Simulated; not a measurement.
# Spin polarisation of the 5f shell in Fm³⁺

The task here is to estimate one member of a computed series from the others.

The numbers are computed with a radial shooting solver on a logarithmic mesh, Libxc functionals (scalar-relativistic Kohn-Sham, r2SCAN, spin-polarised, spherical densities, finite nucleus), except any that are marked as measured or tabulated.

## Starting point

| Quantity | Value |
| --- | --- |
| element | fermium (Z = 100) |
| charge | +3 |
| electrons | 97 |
| configuration | [Rn] 5f(up 5.5, down 5.5) |
| nuclear rms radius | 5.8852 fm |

A shell typed twice in an input gives spin up, then spin down.

The first run:

Input:

```text
Z 100
configuration [Rn] 5f5.5 5f5.5
relativity scalar-relativistic
functional r2scan,r2scan
spin polarised
nucleus finite rms 5.8852 fm
c 137.035999084
```

Steps of the session up to this table: No moment.

One of the session's tables, all rows but one given; the rest of the session is left out.

It belongs to the step «No moment». Radial moments (bohr):

| level | <r> | outermost maximum (interpolated) | 90 % within | nodes |
| --- | --- | --- | --- | --- |
| 4d | 0.3147 | 0.292 | 0.464 | 1 |
| 4f | 0.3047 | 0.250 | 0.467 | 0 |
| 5s | 0.5686 | 0.544 | 0.800 | 4 |
| 5p | 0.6439 | 0.609 | 0.914 | 3 |
| 5d | 0.7424 | 0.677 | 1.08 | 2 |
| 6s | ? | ? | ? | ? |
| 6p | 1.544 | 1.38 | 2.22 | 4 |
| 5f | 1.058 | 0.818 | 1.68 | 1 |

Q: Estimate the row for 6s from the others.

As computed: <r>: 1.244; outermost maximum (interpolated): 1.14; 90 % within: 1.77; nodes: 5. In the column «<r>» it lies between 5f (1.058) and 6p (1.544).

Time and hardware: 5 timed runs behind this needed 0.42 s of wall time each, on one thread (processor not recorded).
